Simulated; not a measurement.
# TiI3 (ReO3 type): one cell, many starting occupations, part 3 of 4

Aim: start the open shells of TiI3 (ReO3 type) from different occupation matrices at one fixed cell, and see in which states the SCF ends. Cell and atoms stay fixed. The start comes from a prototype table, not from a measured structure.

DFT PBE+U (U_eff = 4 eV on Ti d), plane waves, PAW. Earlier steps stand in the parts before.

### Step 4. Random orbitals: single harmonics, first filling

input.yaml reads:

```yaml
crystal:
  lattice:
    - [5.77801435, 0.0, 0.0]
    - [0.0, 5.77801435, 0.0]
    - [0.0, 0.0, 5.77801435]
  atoms:
    - { symbol: Ti, position: [0.0, 0.0, 0.0], spin: 1.0 }
    - { symbol: I, position: [0.5, 0.0, 0.0] }
    - { symbol: I, position: [0.0, 0.0, 0.5] }
    - { symbol: I, position: [0.0, 0.5, 0.0] }
basis:
  ecutwfc: 420
  ecutrho_ratio: 4
kpoints:
  mp_grid: { grid: [4, 4, 4] }
hamiltonian:
  xc: pbe
  hubbard:
    sites:
      - { site: 0, l: d, u_eff: 4.0, starting_ns: [{ spin: up, occupation_matrix: s0up }, { spin: down, occupation_matrix: s0down }] }
    occupation_matrices:
      s0up:
        matrix:
          - [0.02, 0.0, 0.0, 0.0, 0.0]
          - [0.0, 0.97, 0.0, 0.0, 0.0]
          - [0.0, 0.0, 0.02, 0.0, 0.0]
          - [0.0, 0.0, 0.0, 0.02, 0.0]
          - [0.0, 0.0, 0.0, 0.0, 0.02]
      s0down:
        matrix:
          - [0.02, 0.0, 0.0, 0.0, 0.0]
          - [0.0, 0.02, 0.0, 0.0, 0.0]
          - [0.0, 0.0, 0.02, 0.0, 0.0]
          - [0.0, 0.0, 0.0, 0.02, 0.0]
          - [0.0, 0.0, 0.0, 0.0, 0.02]
    ns_hold: until_converged
scf:
  occupations: { method: gaussian, width: 0.05 }
  lower_state_search: "off"
  max_iter: 150
output:
  forces: true
  stress: true
  eigenvalues: true
  populations: true
  hubbard: { sites: [{ site: 0, l: d }] }
  write_density: true
  write_potential: true
  elf: true
  volumetric_format: npy
magnetization:
  spin_polarized: true
```

The typed matrices put 0.97 on the chosen orbitals and 0.02 on the others, and are held until the SCF converges, then released.

The run is started by

```sh
$ dft run input.yaml --threads 2 --pin off --max-ram 3072MiB --backend cpu --events-out ev --progress --plain --runs-dir out
```

Output:

```text
Warning: crystal.symmetry: narrowed to the stabiliser of the occupation matrices — unitary ops 48 → 16; lowered by the specified shell (site 0, l: d); largest admitted image defect 8.9e-16, smallest excluded 9.5e-1 — at a splitting's scale: the group the occupation matrices' own texture admits
Warning: RAYON_NUM_THREADS=2 ignored (pool sized by the plan → 2); use --threads N
Ti: projections on atomic orbitals take those of the free atom [Ne] 3s2 3p6 3d2 4s2, of charge +0.00 (hamiltonian.pseudopotentials.projection_atoms); the dataset's partial waves leave at most 4.1e-7 of an orbital's norm unspanned inside its sphere
I: projections on atomic orbitals take those of the free atom [Kr] 4d10 5s2 5p5, of charge +0.00 (hamiltonian.pseudopotentials.projection_atoms); the dataset's partial waves leave at most 9.4e-6 of an orbital's norm unspanned inside its sphere
Engine: dft, aarch64-unknown-linux-gnu
Pseudopotentials: kind: paw
Pseudopotential: Ti, paw, valence charge 12, recommended cutoff 420 eV (normal), Ti.paw
Pseudopotential: I, paw, valence charge 17, recommended cutoff 420 eV (normal), I.paw
Functional definition: PBE
  parameter kappa = 0.804
  parameter beta = 0.06672455060314922
  exchange = pbe_x(kappa = kappa, mu = beta*pi^2/3)
  correlation = pbe_c(beta = beta)
Crystal: 4 atoms, lattice volume = 192.902 Å³
Basis set: ecut = 420 eV, 3791 PW (Γ), exchange–correlation on 80×80×80 points (8 copies of the dense FFT grid, shifted against one another)
Bands: 39, of which v1, the nominal top of the filled ones, is band 32 counted from 1 (31 counted from 0)
Symmetry: 16 space group operations
k-points: 18 of 64
Non-local potential: Ti, projectors of the file, l = 0: 3, l = 1: 2, l = 2: 3, l = 3: 1
Non-local potential: I, projectors of the file, l = 0: 2, l = 1: 2, l = 2: 2, l = 3: 2
PAW form: soft (Blöchl's): semilocal exchange-correlation on the pseudo side does not see the compensation charge
PAW one-centre angular grid: Ti, 590 points (default); XC on 64 Gauss nodes
PAW one-centre angular grid: I, 590 points (default); XC on 64 Gauss nodes
Initial density: superposition of atomic densities (chi_scale 0.1, normalization cell, long waves kept (reshape's long-wave potential 0.01 eV rms))
Starting moments: Σ|m| = 1 μB on 1 of 4 sites
Initial wavefunctions: pseudopotential atomic-orbital guess
Functional: x = pbe(κ = 0.804, μ = 0.2195149727645171), c = pbe(β = 0.06672455060314922)
iter 1 solved again at ethr=1.26e-3 eV; its pass at ethr=3.10e-3 eV (dr2=7.96e-1 eV) is discarded
SCF iter   1: F=—  HF=-25037.301810 eV  |F-HF|=—  |Δ(HF+E_count)|=         —  Δρ=2.17e-2 (↑2.17e-2 ↓9.36e-3)  dr2=8.06e-1  dr2_m=2.02e-1  M=1.001 μB ∫|m|=1.254 μB  β_m=1.00  ethr=1.26e-3  ⟨swp⟩=1.1  Hψ=8551  notcnv=0
preconditioner: auto → Resta (q_TF=auto, 2.264 Å⁻¹)  ε∞=4.3  [insulator: Δε(μ)=0.175 eV  Ē_g=7.328 eV  σ=0.050 eV  W_gap=0.99  n_scr=32 (ndim 8)  ℏωp=13.4 eV  f_vac=0.269  D(μ)=0.16/eV (n_scr^D=0)  ε∞_Penn≈4.3]
spin=Collinear: Resta preconditioning applied to the charge; magnetization (m = ρ↑ − ρ↓) channel mixes plain (no charge-response kernel on spin).
SCF iter   2: F=—  HF=-25037.369317 eV  |F-HF|=—  |Δ(HF+E_count)|=   6.75e-2  Δρ=1.05e-2 (↑1.05e-2 ↓7.09e-3)  dr2=2.82e-1  dr2_m=1.04e-2  M=1.000 μB ∫|m|=1.221 μB  β_m=1.00  ethr=1.26e-3  ⟨swp⟩=2.8  Hψ=2357  notcnv=0  defer=1
SCF iter   3: F=—  HF=-25037.363653 eV  |F-HF|=—  |Δ(HF+E_count)|=   5.66e-3  Δρ=5.72e-3 (↑5.72e-3 ↓4.50e-3)  dr2=1.00e-1  dr2_m=1.53e-3  M=1.000 μB ∫|m|=1.218 μB  β_m=1.00  ethr=4.48e-4  ⟨swp⟩=2.6  Hψ=2140  notcnv=0  defer=11
SCF iter   4: F=—  HF=-25037.377187 eV  |F-HF|=—  |Δ(HF+E_count)|=   1.35e-2  Δρ=1.19e-3 (↑1.19e-3 ↓1.10e-3)  dr2=7.77e-3  dr2_m=5.29e-5  M=1.000 μB ∫|m|=1.218 μB  β_m=1.00  ethr=1.59e-4  ⟨swp⟩=3.4  Hψ=2865  notcnv=0  defer=20
SCF iter   5: F=—  HF=-25037.390552 eV  |F-HF|=—  |Δ(HF+E_count)|=   1.34e-2  Δρ=4.22e-4 (↑4.22e-4 ↓3.56e-4)  dr2=1.37e-3  dr2_m=1.59e-5  M=1.000 μB ∫|m|=1.212 μB  β_m=0.30  ethr=1.23e-5  ⟨swp⟩=2.0  Hψ=2867  notcnv=0  defer=38
SCF iter   6: F=—  HF=-25037.397144 eV  |F-HF|=—  |Δ(HF+E_count)|=   6.59e-3  Δρ=2.27e-4 (↑2.20e-4 ↓2.27e-4)  dr2=2.98e-4  dr2_m=1.00e-5  M=1.000 μB ∫|m|=1.210 μB  β_m=0.30  ethr=2.18e-6  ⟨swp⟩=2.2  Hψ=2294  notcnv=0  defer=39
SCF iter   7: F=—  HF=-25037.400478 eV  |F-HF|=—  |Δ(HF+E_count)|=   3.33e-3  Δρ=1.53e-4 (↑1.53e-4 ↓1.29e-4)  dr2=1.39e-4  dr2_m=9.63e-6  M=1.000 μB ∫|m|=1.208 μB  β_m=0.30  ethr=4.73e-7  ⟨swp⟩=2.0  Hψ=2445  notcnv=0  defer=39
Mixer restart at iter 7: flushing history
spin-set hold released at iteration 7 (site moments contracting): the magnetisation degrees of freedom join the quasi-Newton model from the next iteration; the mixer history was flushed
SCF iter   8: F=—  HF=-25037.402094 eV  |F-HF|=—  |Δ(HF+E_count)|=   1.62e-3  Δρ=1.28e-4 (↑1.28e-4 ↓7.70e-5)  dr2=3.22e-5  dr2_m=1.08e-5  M=1.000 μB ∫|m|=1.206 μB  β_m=0.65  ethr=2.20e-7  ⟨swp⟩=2.0  Hψ=2201  notcnv=0  defer=39
[... 39 lines left out ...]
SCF iter  47: F=—  HF=-25037.765297 eV  |F-HF|=—  |Δ(HF+E_count)|=   3.99e-3  Δρ=5.27e-3 (↑5.27e-3 ↓1.04e-3)  dr2=1.37e-1  dr2_m=1.04e-2  M=1.072 μB ∫|m|=1.292 μB  β_m=0.90  ethr=4.21e-12  ⟨swp⟩=7.2  Hψ=6867  notcnv=0  defer=88  recentre
SCF iter  48: F=—  HF=-25037.767980 eV  |F-HF|=—  |Δ(HF+E_count)|=   2.68e-3  Δρ=4.24e-3 (↑4.24e-3 ↓6.79e-4)  dr2=8.56e-2  dr2_m=6.60e-3  M=1.042 μB ∫|m|=1.272 μB  β_m=0.95  ethr=4.21e-12  ⟨swp⟩=6.2  Hψ=5711  notcnv=0  defer=88
SCF iter  49: F=—  HF=-25037.766633 eV  |F-HF|=—  |Δ(HF+E_count)|=   1.35e-3  Δρ=4.98e-3 (↑4.98e-3 ↓9.73e-4)  dr2=1.21e-1  dr2_m=9.28e-3  M=1.060 μB ∫|m|=1.280 μB  ethr=4.21e-12  ⟨swp⟩=8.9  Hψ=8914  notcnv=0
Mixer restart at iter 49: flushing history
iteration 49: the SCF's residuals had fallen too slowly under its mixing. It goes on by minimising its free energy, and can end on another state than longer mixing would; under `scf.algorithm: density_mixing` no SCF does so, but by `scf.convergence.dm_fallback`
SCF iter  50: F=—  HF=-25037.777650 eV  |F-HF|=—  |Δ(HF+E_count)|=   1.10e-2  Δρ=8.52e-4 (↑7.23e-4 ↓8.52e-4)  dr2=2.87e-3  dr2_m=5.23e-4  M=1.020 μB ∫|m|=1.280 μB  ethr=4.21e-12  ⟨swp⟩=8.3  Hψ=14867  notcnv=0
SCF iter  51: F=—  HF=-25037.865429 eV  |F-HF|=—  |Δ(HF+E_count)|=   8.78e-2  Δρ=1.11e-3 (↑1.11e-3 ↓5.48e-4)  dr2=1.11e-2  dr2_m=2.40e-4  M=1.149 μB ∫|m|=1.806 μB  ethr=4.21e-12  ⟨swp⟩=9.4  Hψ=10637  notcnv=0
SCF iter  52: F=—  HF=-25037.863623 eV  |F-HF|=—  |Δ(HF+E_count)|=   1.81e-3  Δρ=1.33e-4 (↑1.33e-4 ↓1.21e-4)  dr2=9.88e-5  dr2_m=5.39e-6  M=1.164 μB ∫|m|=1.829 μB  ethr=4.21e-12  ⟨swp⟩=6.7  Hψ=9145  notcnv=0
SCF iter  53: F=—  HF=-25037.863644 eV  |F-HF|=—  |Δ(HF+E_count)|=   2.12e-5  Δρ=1.18e-5 (↑1.06e-5 ↓1.18e-5)  dr2=9.31e-7  dr2_m=9.95e-8  M=1.169 μB ∫|m|=1.836 μB  ethr=4.21e-12  ⟨swp⟩=4.8  Hψ=7423  notcnv=0
SCF iter  54: F=-25037.863644 eV  HF=-25037.863644 eV  |F-HF|=1.55e-8  |Δ(HF+E_count)|=   2.96e-7  Δρ=1.67e-6 (↑1.67e-6 ↓9.59e-7)  dr2=2.10e-8  dr2_m=9.81e-10  M=1.170 μB ∫|m|=1.836 μB  ethr=4.21e-12  ⟨swp⟩=6.5  Hψ=9456  notcnv=0
SCF iter  55: F=-25037.863644 eV  HF=-25037.863644 eV  |F-HF|=1.55e-8  |Δ(HF+E_count)|=  7.28e-12  Δρ=1.67e-6 (↑1.67e-6 ↓9.59e-7)  dr2=2.10e-8  dr2_m=9.81e-10  M=1.170 μB ∫|m|=1.836 μB  ethr=4.21e-12  ⟨swp⟩=5.7  Hψ=9070  notcnv=0
SCF 1 converged in 55 iterations: F = -25037.863644 eV  dr2 = 2.10e-8
WARN: The input density's exchange-correlation potential varies sharply where the density is thin. Do not read a vacuum level from v_tot or v_xc, or from such a field of the output density. On a cell that repeats whose density bears no net charge and no dipole along the vacuum's axis use v_es (v_loc + v_h of the components); under efield.dipole_correction with no amplitude use v_es + v_field, which holds any external_charges[].barrier, or the levels of the report's work_function block, which leave it out; under a non-zero efield.amplitude the vacuum is tilted and has no level; on a cell that repeats and bears such a dipole with no correction it is tilted too, and efield.dipole_correction with no amplitude gives each side of its ramp a level where efield: is served; in a cell that repeats whose density bears a net charge (total_charge, or a fill off its count) it is curved and has none; of a slab under crystal.periodic whose density bears no net charge use v_es, which has a level on each side, short of where the two are joined; of another it falls or rises all the way out and has none; of a slab beside external_charges read slab_vacuum_level instead, which it has where they leave it neutral. The grid or the basis barely resolves most such structure, and the values can differ between equally converged runs; as a rule a tighter scf.convergence.dr2_threshold does not remove it. Where the density itself ripples (under the LDA too) a higher basis.ecutwfc lessens it. The files hold the spikes' plane waves up to the density's cutoff. Files: v_tot and the like, and their columns of v_z.tsv (output.write_potential); v_xc and the like, and their columns of v_comp_z.tsv (output.write_potential_components); where files of the output density stand in their place, no point of their own thin density is over the threshold below, and this is of outcome.potential() and, of a run that writes arrays (npy), the arrays of these names. Measured: with its Gaussian average of σ = 0.25 Å subtracted twice, the exchange-correlation potential is over 0.1 eV at 423 of the grid points where the equally averaged density (valence and model cores) is under 1e-3 e/Å³, and 1.08 eV at the most among them, at an averaged density of 3.4e-4 e/Å³. See output.write_potential in the manual, Limitations
SCF converged after 55 iterations
Magnetization: 1.1699 μB (32.0850 up, 30.9150 down)
Absolute magnetization: 1.8350 μB (∫|ρ↑−ρ↓|, with the PAW one-centre terms)
Spin contamination: 0.2025 ħ² per cell (⟨S²⟩ above its minimum at these occupations)
Per-site moments (μB) at R_I (Å): [(1.3276118742646135, 1.1917154596875), (-0.055519061751655004, 1.1917154596875), (-0.055519061751654455, 1.1917154596875), (-0.1284545175194685, 1.1917154596875)]
Free energy (F): -25037.863644 eV
Harris-Foulkes:  -25037.863644 eV  (|F-HF|=1.55e-8)
Internal energy: -25037.861692 eV  (E = F + TS)
E sigma→0 (E₀):  -25037.862668 eV
Entropy (-TS):   -0.001952 eV (-0.488 meV/atom)
Fermi energy:    2.812386 eV
--- Per-component energies (eV) ---
  E_band       = -1566.290053
  E_kinetic    = 832.532090
  E_local      = -9100.603046  (includes V_loc(G=0)·N_el)
  E_nonlocal   = -260.844217
  E_hartree    = 4444.669152
  E_xc         = -478.299845
  E_vxc        = -503.086222  (∫ρ·V_xc dr)
  E_hubbard    = 1.927499  (on-site DFT+U / exact-exchange correction)
  E_vhub       = -1.035516  (the Hubbard potential's part of the band-sum identity)
  E_paw        = -15497.912669  (= ΣΔE_a)
  E_vpaw       = -1422.600050  (= ΣTr[D̂ρ^β])
  E_aug_tail   = 0.000090  (compensation charges beyond the density's cutoff)
  E_ewald      = -4979.330747
  E_smearing   = -0.001952  (= −TS)
  E_closure    = -0.000000  (closes the sum)
  Σ components = -25037.863644   (vs F -25037.863644, Δ=0.00e0)
--- Specified on-site occupations, and those of the state reported ---
  electrons in the specified blocks: 1.1500 specified, 2.4453 found
  site 0 (l=d) ↑: largest change of an orbital's occupation 0.6015; electrons 1.0500 specified, 1.9679 found; spectral distance 0.6297
  site 0 (l=d) ↓: largest change of an orbital's occupation 0.1391; electrons 0.1000 specified, 0.4773 found; spectral distance 0.1994
--- Forces (eV/Å), atoms counted from 1 ---
  atom   1  Ti    -0.00000000     0.00000000     0.00000000
  atom   2  I      0.00000000     0.00000000     0.00000000
  atom   3  I      0.00000000     0.00000000     0.00000000
  atom   4  I     -0.00000000     0.00000000     0.00000000
  max |Σ_I F_I| component: 3.90e-29 eV/Å
--- Stress (GPa, compression-positive) ---
        0.137274       0.000000       0.000000
        0.000000       0.064116       0.000000
        0.000000       0.000000       0.137274
  P = ⅓ Tr σ = 0.1129 GPa (1.129 kbar)
--- Band table (eV; the first three rows and the last of 36) ---
  k-point 0 ↑: bands = ["-55.6801", "-41.4178", "-41.3604", "-41.3604", "-41.2211", "-41.2211", "-41.1639", "-41.1631", "-41.1205", "-41.1205", "-41.1092", "-41.1071", "-41.0010", "-41.0010", "-41.0007", "-41.0003", "-32.0796", "-31.8187", "-31.8187", "-9.3177", "-8.6415", "-8.4328", "-0.3662", "-0.2478", "-0.2478", "0.1842", "2.0272", "2.0272", "2.0370", "2.1034", "2.3238", "2.3602", "2.3602", "4.2766", "4.2766", "4.5669", "5.1577", "7.6369", "9.5423"]
  k-point 1 ↑: bands = ["-55.6801", "-41.4178", "-41.3604", "-41.3604", "-41.2211", "-41.2211", "-41.1640", "-41.1633", "-41.1205", "-41.1205", "-41.1089", "-41.1074", "-41.0010", "-41.0010", "-41.0007", "-41.0003", "-32.0796", "-31.8186", "-31.8181", "-9.2335", "-8.6458", "-8.4977", "-0.4140", "-0.2667", "-0.2275", "0.0888", "1.5884", "1.8235", "1.9683", "2.1050", "2.2478", "2.2699", "2.3906", "4.2799", "4.5969", "4.7014", "6.3303", "8.1982", "9.6561"]
  k-point 2 ↑: bands = ["-55.6801", "-41.4177", "-41.3604", "-41.3604", "-41.2211", "-41.2211", "-41.1643", "-41.1635", "-41.1206", "-41.1205", "-41.1082", "-41.1080", "-41.0010", "-41.0010", "-41.0005", "-41.0005", "-32.0796", "-31.8186", "-31.8176", "-9.1234", "-8.6710", "-8.5686", "-0.5689", "-0.1944", "-0.1438", "-0.0117", "1.2546", "1.5103", "1.8858", "2.1641", "2.2415", "2.2688", "2.4310", "4.2832", "4.7226", "4.8540", "8.4069", "8.9401", "9.0943"]
  k-point 17 ↓: bands = ["-54.4165", "-41.4492", "-41.3885", "-41.3885", "-41.2352", "-41.2350", "-41.1786", "-41.1786", "-41.1375", "-41.1373", "-41.1157", "-41.1157", "-41.0076", "-41.0074", "-41.0064", "-41.0064", "-31.1030", "-30.4177", "-30.4177", "-8.9617", "-8.7015", "-8.7015", "-1.9738", "0.4136", "0.4136", "0.5580", "0.6210", "0.6581", "2.7836", "2.7836", "2.9583", "5.7239", "5.7239", "6.7971", "7.1943", "7.2742", "7.9933", "8.0014", "8.1276"]
Occupation matrices written to <dir>
--- Löwdin populations: 4 sites ---
  site symbol       q [e]    m [muB]
     0     Ti     10.9864     1.5153
     1      I     17.3057    -0.0807
     2      I     17.3057    -0.0807
     3      I     17.2473    -0.2027
  spilling = 0.002457 (of n_electrons = 63.000000)
--- Occupation matrices: 1 shell (run DFT+U table (all-electron-ortho-atomic); ε = 2.00e-2, under-converged) ---
  Ti0 d_3D: site group Oh (m-3m)
  Ti0 d_3D up     Tr n = 1.9679  λ = 0.086 0.086 0.180 0.622 0.996  [2× yz 0.50 (T2g 1.00) T2g(1.00) | z2 0.75 (Eg 1.00) Eg(1.00) | x2-y2 0.75 (Eg 1.00) Eg(1.00) | xz 1.00 (T2g 1.00) T2g(1.00)]
  Ti0 d_3D dn     Tr n = 0.4773  λ = 0.048 0.062 0.062 0.147 0.159  [3× xz 0.33 (T2g 1.00) T2g(1.00) | 2× z2 0.50 (Eg 1.00) Eg(1.00)]
  specified occupation → Ti0 d_3D up: matrix, ‖Δ‖_F = 0.6297, Tr Δ = -0.9179, displaced = 0.4590, d_λ = 0.6297; orbital distance = 0.0000
  specified occupation → Ti0 d_3D dn: matrix, ‖Δ‖_F = 0.1994, Tr Δ = -0.3773, displaced = 0.1887, d_λ = 0.1994; orbital distance = 0.0000
  Tr n, λ and their labels are of the run-group-symmetrised matrices; stabiliser: 16 of 96 elements of G0×{1,Θ} (closed), max defect 1.2e-15 at τ = 5.2e-3
```

It took 2.2 min on 2 threads of Arm Neoverse V2, shared host; peak memory 0.89 GiB.

It ends with no gap, pressure 0.1 GPa, moments in spheres Ti 1.33; I -0.06, -0.13 μB, largest force component 0.00 eV/Å, 16 symmetry operations imposed.

How the shells are filled (orbitals counted by the eigenvalues of the occupation matrices):

| shell | channel | electrons | over 0.8 | 0.2 to 0.8 | under 0.2 |
| --- | --- | --- | --- | --- | --- |
| Ti 3d (atom 1) | up | 1.97 | 1 | 1 | 3 |
| Ti 3d (atom 1) | down | 0.48 | 0 | 0 | 5 |

Density in a lattice plane of the grid's cell (edges 5.78 and 5.78 Å, at 0.000 of the third edge), which holds Ti and I.

Values in e/Å³, 12 rows by 12 columns:
```
 5.71  2.82  0.30  0.22  0.59  2.50  7.58  2.50  0.59  0.22  0.30  2.82
 0.44  0.30  0.13  0.12  0.25  0.56  0.77  0.56  0.25  0.12  0.13  0.30
 0.28  0.22  0.12  0.07  0.08  0.14  0.18  0.14  0.08  0.07  0.12  0.22
 0.80  0.59  0.25  0.08  0.04  0.03  0.04  0.03  0.04  0.08  0.25  0.59
 7.62  2.50  0.56  0.14  0.03  0.01  0.01  0.01  0.03  0.14  0.56  2.50
18.53  7.58  0.77  0.18  0.04  0.01  0.01  0.01  0.04  0.18  0.77  7.58
 7.62  2.50  0.56  0.14  0.03  0.01  0.01  0.01  0.03  0.14  0.56  2.50
 0.80  0.59  0.25  0.08  0.04  0.03  0.04  0.03  0.04  0.08  0.25  0.59
 0.28  0.22  0.12  0.07  0.08  0.14  0.18  0.14  0.08  0.07  0.12  0.22
 0.44  0.30  0.13  0.12  0.25  0.56  0.77  0.56  0.25  0.12  0.13  0.30
 5.71  2.82  0.30  0.22  0.59  2.50  7.58  2.50  0.59  0.22  0.30  2.82
10.23  5.71  0.44  0.28  0.80  7.62 18.53  7.62  0.80  0.28  0.44  5.71
```
Columns run along the first of these edges and rows up along the second, over one cell in 12 and 12 even steps from the bottom left corner. Atoms in the plane (fractional): Ti at (0.00, 0.00), I at (0.50, 0.00), I at (0.00, 0.50).

ELF in the same plane.

Values, 12 rows by 12 columns:
```
0.51 0.79 0.23 0.49 0.67 0.52 0.32 0.52 0.67 0.49 0.23 0.79
0.14 0.23 0.19 0.28 0.68 0.70 0.68 0.70 0.68 0.28 0.19 0.23
0.54 0.49 0.28 0.10 0.29 0.69 0.78 0.69 0.29 0.10 0.28 0.49
0.65 0.67 0.68 0.29 0.05 0.16 0.34 0.16 0.05 0.29 0.68 0.67
0.33 0.52 0.70 0.69 0.16 0.02 0.02 0.02 0.16 0.69 0.70 0.52
0.56 0.32 0.68 0.78 0.34 0.02 0.00 0.02 0.34 0.78 0.68 0.32
0.33 0.52 0.70 0.69 0.16 0.02 0.02 0.02 0.16 0.69 0.70 0.52
0.65 0.67 0.68 0.29 0.05 0.16 0.34 0.16 0.05 0.29 0.68 0.67
0.54 0.49 0.28 0.10 0.29 0.69 0.78 0.69 0.29 0.10 0.28 0.49
0.14 0.23 0.19 0.28 0.68 0.70 0.68 0.70 0.68 0.28 0.19 0.23
0.51 0.79 0.23 0.49 0.67 0.52 0.32 0.52 0.67 0.49 0.23 0.79
0.00 0.51 0.14 0.54 0.65 0.33 0.56 0.33 0.65 0.54 0.14 0.51
```
Columns run along the first of these edges and rows up along the second, over one cell in 12 and 12 even steps from the bottom left corner. Atoms in the plane (fractional): Ti at (0.00, 0.00), I at (0.50, 0.00), I at (0.00, 0.50).

Both are smooth fields of the valence electrons: close to the nuclei they are not physical.

Spin density (up less down) in a lattice plane of the grid's cell (edges 5.78 and 5.78 Å, at 0.000 of the third edge), which holds Ti and I.

Ten even steps from ' ' (-0.02 e/Å³) to '@' (1.28 e/Å³):
```
####**::                                  ::**##
::====::                                  ::====
  ......                                  ......
                                                
                                                
                                                
                                                
                                                
                                                
                                                
                                                
                                                
                                                
                                                
                                                
                                                
  ......                                  ......
::====::                                  ::====
####**::                                  ::**##
@@%%==..                                  ..==%%
```
Columns run along the first of these edges and rows up along the second, over one cell in 24 and 20 even steps from the bottom left corner. Atoms in the plane (fractional): Ti at (0.00, 0.00), I at (0.50, 0.00), I at (0.00, 0.50).

The highest ELF values outside the cores: 0.81 beside I, off the lines to its neighbours, 1.3 Å from I; 0.74 on the I–Ti line, 1.3 Å from I.

(Part 3 of 4 ends here.)
